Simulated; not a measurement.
# TlGa3: a trial structure relaxed, part 2 of 2

Aim: relax TlGa3 from this start, TiAl3 (D0_22) type (I4/mmm, No. 139), and see where it ends.

DFT PBE, scalar-relativistic, plane waves, PAW. Earlier steps stand in the parts before.

## 4. Full relaxation

The input, input.yaml:

```yaml
crystal:
  lattice:
    - [-2.1253466977, 2.1253466977, 4.9084061604]
    - [2.1253466977, -2.1253466977, 4.9084061604]
    - [2.1253466977, 2.1253466977, -4.9084061604]
  atoms:
    - { symbol: Tl, position: [0.0, 0.0, 0.0] }
    - { symbol: Ga, position: [0.5, 0.5, 0.0] }
    - { symbol: Ga, position: [0.25, 0.75, 0.5] }
    - { symbol: Ga, position: [0.75, 0.25, 0.5] }
basis:
  ecutwfc: 420
kpoints:
  mp_grid: { grid: [16, 16, 16] }
hamiltonian:
  xc: pbe
scf:
  occupations: { method: gaussian, width: 0.1 }
output:
  forces: true
  stress: true
  eigenvalues: true
relax:
  adjacent_minimum: "off"
  f_tol: 0.01
  max_steps: 80
  cell: { stress_tol: 0.05 }
```

The run is started by

```bash
$ dft run input.yaml --threads 1 --pin off --max-ram 2560MiB --backend cpu --events-out ev --progress --plain --runs-dir out
```

The program printed:

```text
Warning: RAYON_NUM_THREADS=1 ignored (pool sized by the plan → 1); use --threads N
Engine: dft, x86_64-unknown-linux-gnu
Pseudopotentials: kind: paw
Pseudopotential: Tl, paw, valence charge 13, recommended cutoff 420 eV (normal), Tl.paw
Pseudopotential: Ga, paw, valence charge 13, recommended cutoff 420 eV (normal), Ga.paw
Functional definition: PBE
  parameter kappa = 0.804
  parameter beta = 0.06672455060314922
  exchange = pbe_x(kappa = kappa, mu = beta*pi^2/3)
  correlation = pbe_c(beta = beta)
Crystal: 4 atoms, lattice volume = 88.687 Å³
Basis set: ecut = 420 eV, 1713 PW (Γ), exchange–correlation on 80×80×80 points (8 copies of the dense FFT grid, shifted against one another)
Bands: 32, of which v1, the nominal top of the filled ones, is band 26 counted from 1 (25 counted from 0)
Symmetry: 16 space group operations
Space group: I4/mmm (ITA 139), of the structure as read, at distance tolerance 4.5e-5 Å
k-points: 349 of 4096
Non-local potential: Tl, projectors of the file, l = 0: 2, l = 1: 2, l = 2: 2, l = 3: 1
Non-local potential: Ga, projectors of the file, l = 0: 2, l = 1: 2, l = 2: 3, l = 3: 1
PAW form: soft (Blöchl's): semilocal exchange-correlation on the pseudo side does not see the compensation charge
PAW one-centre angular grid: Tl, 590 points (default); XC on 64 Gauss nodes
PAW one-centre angular grid: Ga, 590 points (default); XC on 64 Gauss nodes
Initial density: superposition of atomic densities (neutral atoms: chi_scale 0, normalization atom), corrected by the library's trained network
Initial wavefunctions: pseudopotential atomic-orbital guess
Functional: x = pbe(κ = 0.804, μ = 0.2195149727645171), c = pbe(β = 0.06672455060314922)
SCF iter   1: F=—  HF=-22792.749103 eV  |F-HF|=—  |Δ(HF+E_count)|=         —  Δρ=1.59e-3  dr2=1.35e-3  ethr=1.77e-3  ⟨swp⟩=6.1  Hψ=45861  notcnv=0  defer=3
preconditioner: auto → Kerker (q_TF=auto, 2.496 Å⁻¹)  [metal: Δε(μ)=0.005 eV  Ē_g=14.844 eV  σ=0.100 eV  W_gap=0.03  n_scr=30 (ndim 8)  ℏωp=28.4 eV  f_vac=0.000  D(μ)=1.53/eV (n_scr^D=10)]
SCF iter   2: F=—  HF=-22792.747272 eV  |F-HF|=—  |Δ(HF+E_count)|=   1.83e-3  Δρ=8.52e-4  dr2=5.41e-4  ethr=2.60e-6  ⟨swp⟩=1.8  Hψ=16660  notcnv=0  defer=4
SCF iter   3: F=—  HF=-22792.747268 eV  |F-HF|=—  |Δ(HF+E_count)|=   4.16e-6  Δρ=3.32e-4  dr2=6.20e-5  ethr=1.04e-6  ⟨swp⟩=2.0  Hψ=19854  notcnv=0  defer=4
SCF iter   4: F=—  HF=-22792.747213 eV  |F-HF|=—  |Δ(HF+E_count)|=   5.49e-5  Δρ=1.04e-4  dr2=1.43e-5  ethr=1.19e-7  ⟨swp⟩=2.0  Hψ=19502  notcnv=0  defer=4
SCF iter   5: F=—  HF=-22792.747213 eV  |F-HF|=—  |Δ(HF+E_count)|=   1.38e-7  Δρ=4.36e-5  dr2=1.20e-6  ethr=2.75e-8  ⟨swp⟩=2.0  Hψ=19820  notcnv=0  defer=4
SCF iter   6: F=—  HF=-22792.747213 eV  |F-HF|=—  |Δ(HF+E_count)|=   8.60e-9  Δρ=2.46e-5  dr2=3.58e-7  ethr=2.31e-9  ⟨swp⟩=2.0  Hψ=19864  notcnv=0  defer=4
SCF iter   7: F=-22792.747212 eV  HF=-22792.747212 eV  |F-HF|=1.93e-9  |Δ(HF+E_count)|=   3.99e-7  Δρ=6.26e-6  dr2=4.23e-8  ethr=1.92e-10  ⟨swp⟩=5.6  Hψ=53065  notcnv=0
SCF 1 converged in 7 iterations: F = -22792.747212 eV  dr2 = 4.23e-8
relax step   1: F+E_penalty+E_count = -22792.74721244 eV  Δ(F+E_penalty+E_count) = +0.000e0 eV  max|allowed force component| = 2.711e-20 eV/Å  Δτ_max = 0.0000 Å  P = +0.377 GPa  Ω = 88.687 Å³  (7 SCF iters, dr2 threshold 1.00e-7 eV, accepted)
Crystal: 4 atoms, lattice volume = 89.462 Å³
Basis set: ecut = 420 eV, 1745 PW (Γ), exchange–correlation on 80×80×80 points (8 copies of the dense FFT grid, shifted against one another)
Initial density: handed on by an earlier stage of this run
Initial wavefunctions: those handed on with the density
iter 1 solved again at ethr=2.11e-7 eV; its pass at ethr=3.10e-3 eV (dr2=1.10e-4 eV) is discarded
SCF iter   1: F=—  HF=-22792.749554 eV  |F-HF|=—  |Δ(HF+E_count)|=         —  Δρ=3.05e-4  dr2=9.83e-5  ethr=2.11e-7  ⟨swp⟩=2.5  Hψ=62824  notcnv=0
preconditioner: auto → Kerker (q_TF=auto, 2.492 Å⁻¹)  [metal: Δε(μ)=0.002 eV  Ē_g=14.834 eV  σ=0.100 eV  W_gap=0.01  n_scr=30 (ndim 8)  ℏωp=28.3 eV  f_vac=0.000  D(μ)=1.55/eV (n_scr^D=10)]
SCF iter   2: F=—  HF=-22792.749537 eV  |F-HF|=—  |Δ(HF+E_count)|=   1.62e-5  Δρ=1.94e-4  dr2=3.74e-5  ethr=1.89e-7  ⟨swp⟩=2.0  Hψ=19258  notcnv=0
SCF iter   3: F=—  HF=-22792.749534 eV  |F-HF|=—  |Δ(HF+E_count)|=   2.94e-6  Δρ=7.72e-5  dr2=5.30e-6  ethr=7.20e-8  ⟨swp⟩=2.4  Hψ=21037  notcnv=0
SCF iter   4: F=-22792.749531 eV  HF=-22792.749531 eV  |F-HF|=2.91e-8  |Δ(HF+E_count)|=   3.32e-6  Δρ=2.28e-5  dr2=3.80e-7  ethr=7.69e-10  ⟨swp⟩=3.1  Hψ=51127  notcnv=0
SCF 2 converged in 4 iterations: F = -22792.749531 eV  dr2 = 3.80e-7
relax step   2: F+E_penalty+E_count = -22792.74953114 eV  Δ(F+E_penalty+E_count) = -2.319e-3 eV  max|allowed force component| = 1.355e-20 eV/Å  Δτ_max = 0.0000 Å  P = -0.011 GPa  Ω = 89.462 Å³  energy of the carried Pulay correction = -2.065e-4 eV  (4 SCF iters, dr2 threshold 4.00e-7 eV, accepted)
Crystal: 4 atoms, lattice volume = 89.541 Å³
Basis set: ecut = 420 eV, 1737 PW (Γ), exchange–correlation on 80×80×80 points (8 copies of the dense FFT grid, shifted against one another)
iter 1 solved again at ethr=7.95e-8 eV; its pass at ethr=3.10e-3 eV (dr2=4.14e-5 eV) is discarded
SCF iter   1: F=—  HF=-22792.750546 eV  |F-HF|=—  |Δ(HF+E_count)|=         —  Δρ=2.24e-4  dr2=4.94e-5  ethr=7.95e-8  ⟨swp⟩=2.9  Hψ=66165  notcnv=0
preconditioner: auto → Kerker (q_TF=auto, 2.492 Å⁻¹)  [metal: Δε(μ)=0.001 eV  Ē_g=14.827 eV  σ=0.100 eV  W_gap=0.01  n_scr=30 (ndim 8)  ℏωp=28.3 eV  f_vac=0.000  D(μ)=1.57/eV (n_scr^D=10)]
SCF iter   2: F=—  HF=-22792.750546 eV  |F-HF|=—  |Δ(HF+E_count)|=   1.56e-7  Δρ=1.54e-4  dr2=2.42e-5  ethr=7.95e-8  ⟨swp⟩=1.0  Hψ=11168  notcnv=0
SCF iter   3: F=—  HF=-22792.750546 eV  |F-HF|=—  |Δ(HF+E_count)|=   4.23e-7  Δρ=3.18e-5  dr2=8.60e-7  ethr=4.66e-8  ⟨swp⟩=2.1  Hψ=19648  notcnv=0
SCF iter   4: F=-22792.750546 eV  HF=-22792.750546 eV  |F-HF|=3.01e-9  |Δ(HF+E_count)|=   4.55e-7  Δρ=1.28e-5  dr2=1.05e-7  ethr=3.64e-10  ⟨swp⟩=6.4  Hψ=55357  notcnv=0
SCF 3 converged in 4 iterations: F = -22792.750546 eV  dr2 = 1.05e-7
relax step   3: F+E_penalty+E_count = -22792.75054592 eV  Δ(F+E_penalty+E_count) = -1.015e-3 eV  max|allowed force component| = 7.454e-20 eV/Å  Δτ_max = 0.0000 Å  P = -0.072 GPa  Ω = 89.541 Å³  energy of the carried Pulay correction = -2.280e-4 eV  (4 SCF iters, dr2 threshold 1.89e-7 eV, accepted)
Crystal: 4 atoms, lattice volume = 89.372 Å³
iter 1 solved again at ethr=1.11e-7 eV; its pass at ethr=3.10e-3 eV (dr2=5.76e-5 eV) is discarded
SCF iter   1: F=—  HF=-22792.750846 eV  |F-HF|=—  |Δ(HF+E_count)|=         —  Δρ=1.32e-4  dr2=1.92e-5  ethr=1.11e-7  ⟨swp⟩=3.0  Hψ=63762  notcnv=0
preconditioner: auto → Kerker (q_TF=auto, 2.493 Å⁻¹)  [metal: Δε(μ)=0.002 eV  Ē_g=14.832 eV  σ=0.100 eV  W_gap=0.01  n_scr=30 (ndim 8)  ℏωp=28.3 eV  f_vac=0.000  D(μ)=1.57/eV (n_scr^D=10)]
SCF iter   2: F=—  HF=-22792.750845 eV  |F-HF|=—  |Δ(HF+E_count)|=   1.89e-7  Δρ=9.20e-5  dr2=9.47e-6  ethr=3.69e-8  ⟨swp⟩=1.0  Hψ=11170  notcnv=0
SCF iter   3: F=—  HF=-22792.750845 eV  |F-HF|=—  |Δ(HF+E_count)|=   3.45e-8  Δρ=1.99e-5  dr2=3.68e-7  ethr=1.82e-8  ⟨swp⟩=2.4  Hψ=19977  notcnv=0
SCF iter   4: F=-22792.750845 eV  HF=-22792.750845 eV  |F-HF|=8.00e-11  |Δ(HF+E_count)|=   1.54e-7  Δρ=7.30e-6  dr2=3.28e-8  ethr=1.37e-10  ⟨swp⟩=6.2  Hψ=56332  notcnv=0
SCF 4 converged in 4 iterations: F = -22792.750845 eV  dr2 = 3.28e-8
relax step   4: F+E_penalty+E_count = -22792.75084528 eV  Δ(F+E_penalty+E_count) = -2.994e-4 eV  max|allowed force component| = 1.084e-19 eV/Å  Δτ_max = 0.0000 Å  P = -0.008 GPa  Ω = 89.372 Å³  energy of the carried Pulay correction = -1.837e-4 eV  (4 SCF iters, dr2 threshold 7.14e-8 eV, accepted)
Initial wavefunctions: pseudopotential atomic-orbital guess (no wavefunctions were taken with the density)
iter 1 solved again at ethr=5.28e-8 eV; its pass at ethr=3.10e-3 eV (dr2=2.75e-5 eV) is discarded
SCF iter   1: F=—  HF=-22792.750500 eV  |F-HF|=—  |Δ(HF+E_count)|=         —  Δρ=3.19e-4  dr2=2.01e-6  ethr=5.28e-8  ⟨swp⟩=2.8  Hψ=72198  notcnv=0
preconditioner: auto → Kerker (q_TF=auto, 2.493 Å⁻¹)  [metal: Δε(μ)=0.002 eV  Ē_g=14.833 eV  σ=0.100 eV  W_gap=0.01  n_scr=30 (ndim 8)  ℏωp=28.3 eV  f_vac=0.000  D(μ)=1.57/eV (n_scr^D=10)]
SCF iter   2: F=—  HF=-22792.750887 eV  |F-HF|=—  |Δ(HF+E_count)|=   3.88e-4  Δρ=1.62e-4  dr2=5.47e-7  ethr=3.87e-9  ⟨swp⟩=1.1  Hψ=11220  notcnv=0
SCF iter   3: F=—  HF=-22792.751022 eV  |F-HF|=—  |Δ(HF+E_count)|=   1.34e-4  Δρ=4.58e-6  dr2=6.73e-9  ethr=1.05e-9  ⟨swp⟩=2.8  Hψ=20388  notcnv=0
SCF iter   4: F=—  HF=-22792.751022 eV  |F-HF|=—  |Δ(HF+E_count)|=   3.00e-9  Δρ=1.67e-6  dr2=1.49e-9  ethr=1.29e-11  ⟨swp⟩=2.0  Hψ=20250  notcnv=0
SCF iter   5: F=—  HF=-22792.751022 eV  |F-HF|=—  |Δ(HF+E_count)|=   7.11e-9  Δρ=5.30e-7  dr2=3.36e-10  ethr=2.87e-12  ⟨swp⟩=2.5  Hψ=20367  notcnv=0
SCF iter   6: F=-22792.751022 eV  HF=-22792.751022 eV  |F-HF|=7.28e-12  |Δ(HF+E_count)|=  1.24e-10  Δρ=1.53e-7  dr2=2.10e-11  ethr=1.00e-12  ⟨swp⟩=2.5  Hψ=42620  notcnv=0
SCF 5 converged in 6 iterations: F = -22792.751022 eV  dr2 = 2.10e-11
relax step   5: F+E_penalty+E_count = -22792.75102173 eV  Δ(F+E_penalty+E_count) = -1.764e-4 eV  max|allowed force component| = 8.132e-20 eV/Å  Δτ_max = 0.0000 Å  P = -0.009 GPa  Ω = 89.372 Å³  stress off target by 3.06e-2 GPa  SCF on the basis re-selected at this cell (its energy is not comparable with the rows above)  (6 SCF iters)
basis re-selected at this cell: Δ(F+E_penalty+E_count) = -1.764e-4 eV, ΔP = -0.001 GPa vs the last step (what re-selecting the basis moved, of the pressure what is left beyond the Pulay correction that the steps carried, after the strain that the cell walked since its last selection, with what the two solves' SCF thresholds leave and, on support functions, any second-order correction that the steps lacked; it is no measure of the basis error at this ecutwfc). This SCF's stress stands 3.06e-2 GPa from its target on what of the cell is left free (relax.cell.stress_tol is 5.00e-2 GPa) and its largest allowed force component is 8.13e-20 eV/Å (relax.f_tol is 1.00e-2 eV/Å): within both
SCF converged after 6 iterations
Free energy (F): -22792.751022 eV
Harris-Foulkes:  -22792.751022 eV  (|F-HF|=7.28e-12)
Internal energy: -22792.743163 eV  (E = F + TS)
E sigma→0 (E₀):  -22792.747092 eV
Entropy (-TS):   -0.007859 eV (-1.965 meV/atom)
Fermi energy:    9.308400 eV
--- Per-component energies (eV) ---
  E_band       = -124.835802
  E_kinetic    = 676.251152
  E_local      = -6428.422429  (includes V_loc(G=0)·N_el)
  E_nonlocal   = 1581.969308
  E_hartree    = 2923.994918
  E_xc         = -437.955929
  E_vxc        = -315.182840  (∫ρ·V_xc dr)
  E_paw        = -16119.465567  (= ΣΔE_a)
  E_vpaw       = -1487.440684  (= ΣTr[D̂ρ^β])
  E_aug_tail   = -0.000262  (compensation charges beyond the density's cutoff)
  E_ewald      = -4989.114353
  E_smearing   = -0.007859  (= −TS)
  E_closure    = -0.000000  (closes the sum)
  Σ components = -22792.751022   (vs F -22792.751022, Δ=0.00e0)
--- Forces (eV/Å), atoms counted from 1 ---
  atom   1  Tl    -0.00000000     0.00000000    -0.00000000
  atom   2  Ga     0.00000000     0.00000000     0.00000000
  atom   3  Ga     0.00000000    -0.00000000     0.00000000
  atom   4  Ga     0.00000000    -0.00000000     0.00000000
  max |Σ_I F_I| component: 1.08e-19 eV/Å
--- Stress (GPa, compression-positive) ---
        0.001603       0.000000       0.000000
        0.000000       0.001603      -0.000000
       -0.000000      -0.000000      -0.030650
  P = ⅓ Tr σ = -0.0091 GPa (-0.091 kbar)
--- Band table (eV; the first three rows and the last of 349) ---
  k-point 0: bands = ["-5.6120", "-5.5694", "-5.5378", "-5.5304", "-5.5243", "-5.5220", "-5.5220", "-5.5068", "-5.5068", "-5.4855", "-5.4238", "-5.4144", "-5.4144", "-5.3778", "-5.3092", "-2.1778", "-2.1690", "-2.1029", "-2.1029", "-2.0683", "-1.0637", "5.2717", "6.4202", "7.5248", "7.6914", "9.4242", "9.4242", "9.5077", "9.5077", "11.4775", "11.7260", "15.0030"]
  k-point 1: bands = ["-5.6074", "-5.5665", "-5.5361", "-5.5297", "-5.5248", "-5.5222", "-5.5200", "-5.5079", "-5.5019", "-5.4834", "-5.4265", "-5.4176", "-5.4135", "-5.3802", "-5.3150", "-2.1734", "-2.1647", "-2.1057", "-2.1056", "-2.0768", "-0.9979", "5.3148", "6.5004", "7.1776", "7.2079", "9.0790", "9.1145", "9.9886", "10.0679", "11.9684", "12.1421", "14.1487"]
  k-point 2: bands = ["-5.5965", "-5.5569", "-5.5332", "-5.5305", "-5.5244", "-5.5229", "-5.5128", "-5.5073", "-5.4899", "-5.4789", "-5.4328", "-5.4266", "-5.4138", "-5.3868", "-5.3303", "-2.1616", "-2.1520", "-2.1134", "-2.1129", "-2.1013", "-0.7981", "5.4389", "6.4510", "6.5587", "6.7386", "8.4064", "8.4086", "11.0057", "11.2991", "12.6026", "12.9621", "13.0162"]
  k-point 348: bands = ["-5.5969", "-5.5893", "-5.5893", "-5.5808", "-5.5557", "-5.5446", "-5.5334", "-5.4751", "-5.4335", "-5.4335", "-5.4211", "-5.4211", "-5.3999", "-5.3784", "-5.3092", "-2.1794", "-2.1690", "-2.0767", "-2.0767", "-2.0692", "0.4473", "0.8909", "7.2902", "7.3605", "7.6073", "7.6073", "12.8318", "12.8318", "13.3079", "13.4982", "13.7906", "14.7641"]
--- Relaxed structure (4 steps of the walk, 4 accepted, 1 SCFs on fresh bases) ---
  F+E_penalty+E_count = -22792.75102173 eV   max|allowed force component| = 8.132e-20 eV/Å   (the final SCF, on the basis selected at the relaxed cell)
  cell:  # Å, volume = 89.3723 Å³
    - [-2.1491574548912467, 2.1491574548912467, 4.837336841511705]
    - [2.1491574548912467, -2.1491574548912467, 4.837336841511705]
    - [2.1491574548912467, 2.1491574548912467, -4.837336841511705]
  atoms:
    - { symbol: Tl, position: [4.879093768470059e-36, 2.709093016208541e-35, 2.4689650812026627e-35] }
    - { symbol: Ga, position: [0.49999999999999994, 0.49999999999999994, -1.384709833453222e-36] }
    - { symbol: Ga, position: [0.24999999999999992, 0.75, 0.49999999999999994] }
    - { symbol: Ga, position: [0.75, 0.24999999999999992, 0.49999999999999994] }
```

Run time: 2.1 min. Hardware: 1 thread of Intel Xeon 6975P-C (Granite Rapids), shared host; peak memory 0.97 GiB.

Step by step:

| step | E - E(step 1) (eV/cell) | largest force component (eV/Å) | pressure (GPa) | volume (Å³) |
| --- | --- | --- | --- | --- |
| 1 | 0.0000 | 0.0000 | 0.38 | 88.69 |
| 2 | -0.0023 | 0.0000 | -0.01 | 89.46 |
| 3 | -0.0033 | 0.0000 | -0.07 | 89.54 |
| 4 | -0.0036 | 0.0000 | -0.01 | 89.37 |
| 5 | -0.0038 | 0.0000 | -0.01 | 89.37 |

Step 1 is the start. Step 5 repeats the geometry before it on a plane-wave basis chosen anew for that cell, so its energy need not be comparable with the rows above.

Lengths and angles in the start's conventional setting:

|  | before | after | change |
| --- | --- | --- | --- |
| a (Å) | 4.251 | 4.298 | +1.1 % |
| b (Å) | 4.251 | 4.298 | +1.1 % |
| c (Å) | 9.817 | 9.675 | -1.4 % |
| volume (Å³/atom) | 22.17 | 22.34 | +0.8 % |
| shortest distance (Å) | 3.006 | 3.039 | +1.1 % |
| space group (0.01 Å) | I4/mmm | I4/mmm | same |

The run keeps the 16 symmetry operations of the start, so it could not have lowered the symmetry.

## 5. Results

This closing draws on all 2 parts. Changes of volume or cell count from the first structure of part 1.

Formation energies count from the elements, computed with the same settings in runs not shown here.

| quantity | value |
| --- | --- |
| cell (conventional) | a = 4.298 Å, b = 4.298 Å, c = 9.675 Å, α = 90.00°, β = 90.00°, γ = 90.00° |
| space group | I4/mmm (No. 139) |
| volume | 22.34 Å³/atom |
| gap on the mesh | none (metal) |
| formation energy from the elements | +0.116 eV/atom |

What this shows: The space group stayed I4/mmm, and from the first guess the volume went from 20.54 to 22.34 Å³/atom. The formation energy of +0.12 eV/atom is positive, so the elements lie lower than this structure; another structure of the compound can lie lower. The runs treat Tl without spin-orbit coupling.
